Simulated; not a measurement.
**KMn3: one candidate structure**

Where does KMn3 go from the start given, Cu3Au (L1_2) type (Pm-3m, No. 221)?

Method: DFT PBE, scalar-relativistic, plane waves, PAW.

**1. The structure to begin with**

The structure is cubic, space group Pm-3m (No. 221). The conventional cell has a = 4.198 Å, b = 4.198 Å, c = 4.198 Å, α = 90.00°, β = 90.00°, γ = 90.00°. Around K (site symmetry m-3m) lie 12 Mn at 2.97 Å. Mn (site symmetry 4/mmm) has 4 K at 2.97 Å and 8 Mn at 2.97 Å as nearest neighbours.

Structure file:

```
CELL_PARAMETERS angstrom
4.19841 0.00000 0.00000
0.00000 4.19841 0.00000
0.00000 0.00000 4.19841
ATOMIC_POSITIONS crystal
K 0.00000 0.00000 0.00000
Mn 0.00000 0.50000 0.50000
Mn 0.50000 0.00000 0.50000
Mn 0.50000 0.50000 0.00000
```

**2. Quick check of gap, pressure and forces**

File input.yaml:

```yaml
crystal:
  lattice:
    - [4.198414391, 0.0, 0.0]
    - [0.0, 4.198414391, 0.0]
    - [0.0, 0.0, 4.198414391]
  atoms:
    - { symbol: K, position: [0.0, 0.0, 0.0] }
    - { symbol: Mn, position: [0.0, 0.5, 0.5], spin: 4.0 }
    - { symbol: Mn, position: [0.5, 0.0, 0.5], spin: 4.0 }
    - { symbol: Mn, position: [0.5, 0.5, 0.0], spin: 4.0 }
basis:
  ecutwfc: 420
kpoints:
  mp_grid: { grid: [4, 4, 4] }
hamiltonian:
  xc: pbe
scf:
  occupations: { method: gaussian, width: 0.1 }
  lower_state_search: "off"
output:
  forces: true
  stress: true
  eigenvalues: true
  populations: true
magnetization:
  spin_polarized: true
```

On the command line:

```console
$ dft run input.yaml --threads 1 --pin off --max-ram 2560MiB --backend cpu --events-out ev --progress --plain --runs-dir out
```

The log of the run, shortened:

```text
[...]
SCF converged after 10 iterations
Magnetization: 11.0164 μB (32.5082 up, 21.4918 down)
Absolute magnetization: 11.1847 μB (∫|ρ↑−ρ↓|, with the PAW one-centre terms)
Spin contamination: 0.2733 ħ² per cell (⟨S²⟩ above its minimum at these occupations)
Per-site moments (μB) at R_I (Å): [(-0.005856546597240611, 1.224600005519257), (3.624511790963889, 1.224600005519257), (3.624511790963885, 1.224600005519257), (3.624511790963886, 1.224600005519257)]
Free energy (F): -13228.755786 eV
[...]
E sigma→0 (E₀):  -13228.741763 eV
Entropy (-TS):   -0.028047 eV (-7.012 meV/atom)
Fermi energy:    11.087467 eV
[...]
--- Forces (eV/Å), atoms counted from 1 ---
  atom   1  K     -0.00000000     0.00000000     0.00000000
  atom   2  Mn     0.00000000     0.00000000     0.00000000
  atom   3  Mn     0.00000000    -0.00000000     0.00000000
  atom   4  Mn     0.00000000     0.00000000     0.00000000
[...]
--- Stress (GPa, compression-positive) ---
        3.258901      -0.000000       0.000000
        0.000000       3.258901       0.000000
        0.000000       0.000000       3.258901
  P = ⅓ Tr σ = 3.2589 GPa (32.589 kbar)
--- Band table (eV; the first three rows and the last of 20) ---
[...]
--- Löwdin populations: 4 sites ---
  site symbol       q [e]    m [muB]
     0      K      8.7429    -0.0460
     1     Mn     14.8248     3.7422
     2     Mn     14.8248     3.7422
     3     Mn     14.8248     3.7422
  spilling = 0.014495 (of n_electrons = 54.000000)
```

Wall time 7.7 s (1 thread of Arm Neoverse V1, shared host); peak memory 0.34 GiB.

Per atom:

| atom | moment in the atom's sphere (μB) | Löwdin electrons |
| --- | --- | --- |
| K1 | -0.01 | 8.74 |
| Mn2 | 3.62 | 14.82 |
| Mn3 | 3.62 | 14.82 |
| Mn4 | 3.62 | 14.82 |

The Löwdin counts miss 0.78 of the 54 electrons, which the atomic orbitals do not span, so they are no charges.

The probe gives pressure 3.3 GPa, largest force 0.00 eV/Å, gap on this mesh none (metal). The gap decides the next run's mesh: 12×12×12 points.

**3. Full relaxation**

File input.yaml:

```yaml
crystal:
  lattice:
    - [4.198414391, 0.0, 0.0]
    - [0.0, 4.198414391, 0.0]
    - [0.0, 0.0, 4.198414391]
  atoms:
    - { symbol: K, position: [0.0, 0.0, 0.0] }
    - { symbol: Mn, position: [0.0, 0.5, 0.5], spin: 3.99 }
    - { symbol: Mn, position: [0.5, 0.0, 0.5], spin: 3.99 }
    - { symbol: Mn, position: [0.5, 0.5, 0.0], spin: 3.99 }
basis:
  ecutwfc: 420
kpoints:
  mp_grid: { grid: [12, 12, 12] }
hamiltonian:
  xc: pbe
scf:
  occupations: { method: gaussian, width: 0.1 }
output:
  forces: true
  stress: true
  eigenvalues: true
  populations: true
magnetization:
  spin_polarized: true
relax:
  adjacent_minimum: "off"
  f_tol: 0.01
  max_steps: 80
  cell: { stress_tol: 0.05 }
```

On the command line:

```console
$ dft run input.yaml --threads 1 --pin off --max-ram 2560MiB --backend cpu --events-out ev --progress --plain --runs-dir out
```

The log of the run:

```text
Warning: RAYON_NUM_THREADS=1 ignored (pool sized by the plan → 1); use --threads N
Engine: dft, aarch64-unknown-linux-gnu
Pseudopotentials: kind: paw
Pseudopotential: K, paw, valence charge 9, recommended cutoff 420 eV (normal), K.paw
Pseudopotential: Mn, paw, valence charge 15, recommended cutoff 420 eV (normal), Mn.paw
Functional definition: PBE
  parameter kappa = 0.804
  parameter beta = 0.06672455060314922
  exchange = pbe_x(kappa = kappa, mu = beta*pi^2/3)
  correlation = pbe_c(beta = beta)
Crystal: 4 atoms, lattice volume = 74.004 Å³
Basis set: ecut = 420 eV, 1419 PW (Γ), exchange–correlation on 60×60×60 points (8 copies of the dense FFT grid, shifted against one another)
Bands: 40, of which v1, the nominal top of the filled ones, is band 27 counted from 1 (26 counted from 0)
Symmetry: 48 space group operations
Space group: Pm-3m (ITA 221), of the structure as read, at distance tolerance 4.2e-5 Å
Magnetic group: BNS 221.92 (UNI 1594), of the structure as read, at distance tolerance 4.2e-5 Å
k-points: 84 of 1728
Non-local potential: K, projectors of the file, l = 0: 3, l = 1: 2, l = 2: 2
Non-local potential: Mn, projectors of the file, l = 0: 3, l = 1: 2, l = 2: 3, l = 3: 1
PAW form: soft (Blöchl's): semilocal exchange-correlation on the pseudo side does not see the compensation charge
PAW one-centre angular grid: K, 110 points (default); XC on 64 Gauss nodes
PAW one-centre angular grid: Mn, 590 points (default); XC on 64 Gauss nodes
Initial density: superposition of atomic densities (chi_scale 0.1, normalization cell, long waves kept (reshape's long-wave potential 0.00 eV rms))
Starting moments: Σ|m| = 11.97 μB on 3 of 4 sites
Initial wavefunctions: pseudopotential atomic-orbital guess
Functional: x = pbe(κ = 0.804, μ = 0.2195149727645171), c = pbe(β = 0.06672455060314922)
iter 1 solved again at ethr=1.22e-3 eV; its pass at ethr=3.10e-3 eV (dr2=6.59e-1 eV) is discarded
SCF iter   1: F=—  HF=-13227.917254 eV  |F-HF|=—  |Δ(HF+E_count)|=         —  Δρ=1.79e-2 (↑1.79e-2 ↓1.65e-2)  dr2=6.78e-1  dr2_m=4.05e-2  M=11.745 μB ∫|m|=11.789 μB  β_m=0.30  ethr=1.22e-3  ⟨swp⟩=1.0  Hψ=34253  notcnv=0
Mixer restart at iter 1: flushing history
preconditioner: auto → Kerker (q_TF=auto, 2.589 Å⁻¹)  [metal: Δε(μ)=0.001 eV  Ē_g=7.984 eV  σ=0.100 eV  W_gap=0.01  n_scr=18 (ndim 8)  ℏωp=22.8 eV  f_vac=0.000  D(μ)=5.49/eV (n_scr^D=56)]
spin=Collinear: Kerker preconditioning applied to the charge; magnetization (m = ρ↑ − ρ↓) channel mixes plain (no charge-response kernel on spin).
SCF iter   2: F=—  HF=-13227.824346 eV  |F-HF|=—  |Δ(HF+E_count)|=   9.29e-2  Δρ=7.95e-3 (↑7.87e-3 ↓7.95e-3)  dr2=4.47e-2  dr2_m=3.02e-2  M=11.687 μB ∫|m|=11.750 μB  β_m=0.34  ethr=1.22e-3  ⟨swp⟩=2.1  Hψ=10225  notcnv=0
SCF iter   3: F=—  HF=-13228.178570 eV  |F-HF|=—  |Δ(HF+E_count)|=         —  Δρ=7.95e-3 (↑7.95e-3 ↓5.66e-3)  dr2=4.73e-2  dr2_m=1.46e-2  M=11.610 μB ∫|m|=11.686 μB  β_m=0.34  ethr=8.28e-5  ⟨swp⟩=2.1  Hψ=10751  notcnv=0  defer=63
Mixer restart at iter 3: flushing history
SCF iter   4: F=—  HF=-13228.429230 eV  |F-HF|=—  |Δ(HF+E_count)|=   2.51e-1  Δρ=6.00e-3 (↑5.54e-3 ↓6.00e-3)  dr2=5.85e-2  dr2_m=6.95e-3  M=11.522 μB ∫|m|=11.609 μB  β_m=0.67  ethr=8.28e-5  ⟨swp⟩=2.0  Hψ=10288  notcnv=0  defer=238
SCF iter   5: F=—  HF=-13228.694598 eV  |F-HF|=—  |Δ(HF+E_count)|=   2.65e-1  Δρ=6.11e-3 (↑2.26e-3 ↓6.11e-3)  dr2=5.69e-2  dr2_m=5.21e-3  M=11.398 μB ∫|m|=11.500 μB  β_m=0.84  ethr=8.28e-5  ⟨swp⟩=2.4  Hψ=11249  notcnv=0  defer=272
SCF iter   6: F=—  HF=-13228.762302 eV  |F-HF|=—  |Δ(HF+E_count)|=   6.77e-2  Δρ=2.82e-3 (↑2.82e-3 ↓2.60e-3)  dr2=2.58e-2  dr2_m=2.23e-4  M=11.347 μB ∫|m|=11.456 μB  β_m=0.79  ethr=8.28e-5  ⟨swp⟩=2.0  Hψ=10172  notcnv=0  defer=353
SCF iter   7: F=—  HF=-13228.765566 eV  |F-HF|=—  |Δ(HF+E_count)|=   3.26e-3  Δρ=1.13e-3 (↑1.13e-3 ↓8.66e-4)  dr2=2.35e-3  dr2_m=3.11e-5  M=11.320 μB ∫|m|=11.432 μB  β_m=0.89  ethr=4.78e-5  ⟨swp⟩=2.0  Hψ=10648  notcnv=0  defer=450
SCF iter   8: F=—  HF=-13228.765550 eV  |F-HF|=—  |Δ(HF+E_count)|=   1.67e-5  Δρ=4.74e-4 (↑4.74e-4 ↓3.12e-4)  dr2=8.55e-4  dr2_m=1.40e-5  M=11.328 μB ∫|m|=11.441 μB  β_m=0.95  ethr=4.35e-6  ⟨swp⟩=2.4  Hψ=10752  notcnv=0  defer=434
SCF iter   9: F=—  HF=-13228.765394 eV  |F-HF|=—  |Δ(HF+E_count)|=   1.56e-4  Δρ=2.21e-4 (↑2.21e-4 ↓1.12e-4)  dr2=1.01e-4  dr2_m=6.03e-6  M=11.327 μB ∫|m|=11.443 μB  β_m=0.97  ethr=1.58e-6  ⟨swp⟩=1.6  Hψ=7037  notcnv=0  defer=440
SCF iter  10: F=—  HF=-13228.765383 eV  |F-HF|=—  |Δ(HF+E_count)|=   1.01e-5  Δρ=4.48e-5 (↑4.48e-5 ↓3.11e-5)  dr2=4.42e-6  dr2_m=3.58e-7  M=11.327 μB ∫|m|=11.444 μB  β_m=0.99  ethr=1.88e-7  ⟨swp⟩=2.1  Hψ=8418  notcnv=0  defer=442
SCF iter  11: F=—  HF=-13228.765382 eV  |F-HF|=—  |Δ(HF+E_count)|=   1.38e-6  Δρ=1.42e-5 (↑1.42e-5 ↓1.39e-5)  dr2=6.15e-7  dr2_m=3.18e-9  M=11.327 μB ∫|m|=11.444 μB  β_m=0.99  ethr=8.18e-9  ⟨swp⟩=2.1  Hψ=8816  notcnv=0  defer=442
SCF iter  12: F=—  HF=-13228.765382 eV  |F-HF|=—  |Δ(HF+E_count)|=   2.67e-8  Δρ=2.07e-6 (↑2.07e-6 ↓1.21e-6)  dr2=5.67e-9  dr2_m=4.17e-10  M=11.327 μB ∫|m|=11.444 μB  β_m=1.00  ethr=1.14e-9  ⟨swp⟩=2.0  Hψ=8536  notcnv=0  defer=442
SCF iter  13: F=-13228.765382 eV  HF=-13228.765382 eV  |F-HF|=6.18e-11  |Δ(HF+E_count)|=   4.33e-9  Δρ=5.26e-7 (↑5.26e-7 ↓4.70e-7)  dr2=4.47e-10  dr2_m=3.77e-11  M=11.327 μB ∫|m|=11.444 μB  ethr=1.05e-11  ⟨swp⟩=6.8  Hψ=26289  notcnv=0
SCF 1 converged in 13 iterations: F = -13228.765382 eV  dr2 = 4.47e-10
relax step   1: F+E_penalty+E_count = -13228.76538208 eV  Δ(F+E_penalty+E_count) = +0.000e0 eV  max|allowed force component| = 6.462e-29 eV/Å  Δτ_max = 0.0000 Å  P = +4.116 GPa  Ω = 74.004 Å³  (13 SCF iters, dr2 threshold 1.00e-7 eV, accepted)
[... 19 lines left out ...]
relax step   2: F+E_penalty+E_count = -13228.84989346 eV  Δ(F+E_penalty+E_count) = -8.451e-2 eV  max|allowed force component| = 6.916e-29 eV/Å  Δτ_max = 0.0000 Å  P = +0.132 GPa  Ω = 81.101 Å³  energy of the carried Pulay correction = -1.585e-3 eV  (9 SCF iters, dr2 threshold 4.00e-7 eV, accepted)
[... 11 lines left out ...]
relax step   3: F+E_penalty+E_count = -13228.84996300 eV  Δ(F+E_penalty+E_count) = -6.954e-5 eV  max|allowed force component| = 1.417e-29 eV/Å  Δτ_max = 0.0000 Å  P = +0.022 GPa  Ω = 81.360 Å³  energy of the carried Pulay correction = -1.641e-3 eV  (7 SCF iters, dr2 threshold 4.38e-8 eV, accepted)
[... 12 lines left out ...]
relax step   4: F+E_penalty+E_count = -13228.85161032 eV  Δ(F+E_penalty+E_count) = -1.647e-3 eV  max|allowed force component| = 8.152e-30 eV/Å  Δτ_max = 0.0000 Å  P = +0.031 GPa  Ω = 81.360 Å³  stress off target by 3.12e-2 GPa  SCF on the basis re-selected at this cell (its energy is not comparable with the rows above)  (9 SCF iters)
basis re-selected at this cell: Δ(F+E_penalty+E_count) = -1.647e-3 eV, ΔP = +0.009 GPa vs the last step (what re-selecting the basis moved, of the pressure what is left beyond the Pulay correction that the steps carried, after the strain that the cell walked since its last selection, with what the two solves' SCF thresholds leave and, on support functions, any second-order correction that the steps lacked; it is no measure of the basis error at this ecutwfc). This SCF's stress stands 3.12e-2 GPa from its target on what of the cell is left free (relax.cell.stress_tol is 5.00e-2 GPa) and its largest allowed force component is 8.15e-30 eV/Å (relax.f_tol is 1.00e-2 eV/Å): within both
SCF converged after 9 iterations
Magnetization: 11.5772 μB (32.7886 up, 21.2114 down)
Absolute magnetization: 11.7445 μB (∫|ρ↑−ρ↓|, with the PAW one-centre terms)
Spin contamination: 0.2780 ħ² per cell (⟨S²⟩ above its minimum at these occupations)
Per-site moments (μB) at R_I (Å): [(-0.009130150371980436, 1.2638991164355537), (3.8097763560488214, 1.2638991164355537), (3.809776356048818, 1.2638991164355537), (3.809776356048816, 1.2638991164355537)]
Free energy (F): -13228.851610 eV
Harris-Foulkes:  -13228.851610 eV  (|F-HF|=0.00e0)
Internal energy: -13228.816275 eV  (E = F + TS)
E sigma→0 (E₀):  -13228.833943 eV
Entropy (-TS):   -0.035335 eV (-8.834 meV/atom)
Fermi energy:    9.924205 eV
--- Per-component energies (eV) ---
  E_band       = -981.679371
  E_kinetic    = 1156.642534
  E_local      = -7297.846547  (includes V_loc(G=0)·N_el)
  E_nonlocal   = 766.128305
  E_hartree    = 2968.108291
  E_xc         = -467.018983
  E_vxc        = -589.023134  (∫ρ·V_xc dr)
  E_paw        = -4700.106520  (= ΣΔE_a)
  E_vpaw       = -953.797147  (= ΣTr[D̂ρ^β])
  E_aug_tail   = -0.000033  (compensation charges beyond the density's cutoff)
  E_ewald      = -5654.723321
  E_smearing   = -0.035335  (= −TS)
  E_closure    = -0.000000  (closes the sum)
  Σ components = -13228.851610   (vs F -13228.851610, Δ=0.00e0)
--- Forces (eV/Å), atoms counted from 1 ---
  atom   1  K      0.00000000    -0.00000000    -0.00000000
  atom   2  Mn    -0.00000000     0.00000000    -0.00000000
  atom   3  Mn    -0.00000000     0.00000000     0.00000000
  atom   4  Mn     0.00000000     0.00000000    -0.00000000
  max |Σ_I F_I| component: 1.97e-30 eV/Å
--- Stress (GPa, compression-positive) ---
        0.031169      -0.000000      -0.000000
       -0.000000       0.031169      -0.000000
       -0.000000      -0.000000       0.031169
  P = ⅓ Tr σ = 0.0312 GPa (0.312 kbar)
--- Band table (eV; the first three rows and the last of 168) ---
  k-point 0 ↑: bands = ["-70.9533", "-70.9444", "-70.9444", "-39.7629", "-39.7629", "-39.7629", "-39.7519", "-39.7519", "-39.7519", "-39.5869", "-39.5869", "-39.5869", "-20.0573", "-3.6878", "-3.6878", "-3.6878", "4.0233", "6.5834", "6.5834", "6.6175", "6.8420", "6.8420", "6.8420", "7.8433", "7.8433", "7.8433", "8.3743", "8.3743", "8.5796", "8.8869", "8.8869", "8.8869", "11.9999", "11.9999", "11.9999", "13.0381", "13.0381", "17.4957", "17.4957", "17.4957"]
[... 3 lines left out ...]
--- Relaxed structure (3 steps of the walk, 3 accepted, 1 SCFs on fresh bases) ---
  F+E_penalty+E_count = -13228.85161032 eV   max|allowed force component| = 8.152e-30 eV/Å   (the final SCF, on the basis selected at the relaxed cell)
  cell:  # Å, volume = 81.3599 Å³
    - [4.333147325901894, 7.001557818657763e-34, -5.135813185032629e-34]
    - [7.643534466786842e-34, 4.333147325901894, 0.0]
    - [-4.49383653690355e-34, 0.0, 4.333147325901894]
  atoms:
    - { symbol: K, position: [1.1473292111046783e-46, 6.21194072368908e-36, 3.822732753002794e-36] }
    - { symbol: Mn, position: [-7.996912012595849e-47, 0.5, 0.5] }
    - { symbol: Mn, position: [0.5, -3.344891158958697e-36, 0.5] }
    - { symbol: Mn, position: [0.5, 0.5, -5.73409912953375e-36] }
--- Löwdin populations: 4 sites ---
  site symbol       q [e]    m [muB]
     0      K      8.8513    -0.0242
     1     Mn     14.7971     3.9210
     2     Mn     14.7971     3.9210
     3     Mn     14.7971     3.9210
  spilling = 0.014024 (of n_electrons = 54.000000)
```

It took 2.5 min on 1 thread of Arm Neoverse V1, shared host; peak memory 0.62 GiB.

Relaxation path:

```
step  E - E(step 1) (eV/cell)  largest force component (eV/Å)  pressure (GPa)  volume (Å³)
   1                   0.0000                          0.0000            4.12        74.00
   2                  -0.0845                          0.0000            0.13        81.10
   3                  -0.0846                          0.0000            0.02        81.36
   4                  -0.0862                          0.0000            0.03        81.36
```

Step 1 is the start. Step 4 repeats the geometry before it on a plane-wave basis chosen anew for that cell, so its energy need not be comparable with the rows above.

|  | before | after | change |
| --- | --- | --- | --- |
| a (Å) | 4.198 | 4.333 | +3.2 % |
| b (Å) | 4.198 | 4.333 | +3.2 % |
| c (Å) | 4.198 | 4.333 | +3.2 % |
| volume (Å³/atom) | 18.50 | 20.34 | +9.9 % |
| shortest distance (Å) | 2.969 | 3.064 | +3.2 % |
| space group (0.01 Å) | Pm-3m | Pm-3m | same |

Forces and stress were held to the start's 48 operations: a distortion of lower symmetry was not tested.

Site by site:

| atom | moment in the atom's sphere (μB) | Löwdin electrons |
| --- | --- | --- |
| K1 | -0.01 | 8.85 |
| Mn2 | 3.81 | 14.80 |
| Mn3 | 3.81 | 14.80 |
| Mn4 | 3.81 | 14.80 |

The Löwdin counts miss 0.76 of the 54 electrons, which the atomic orbitals do not span, so they are no charges.

(Part 1 of 3 ends here.)
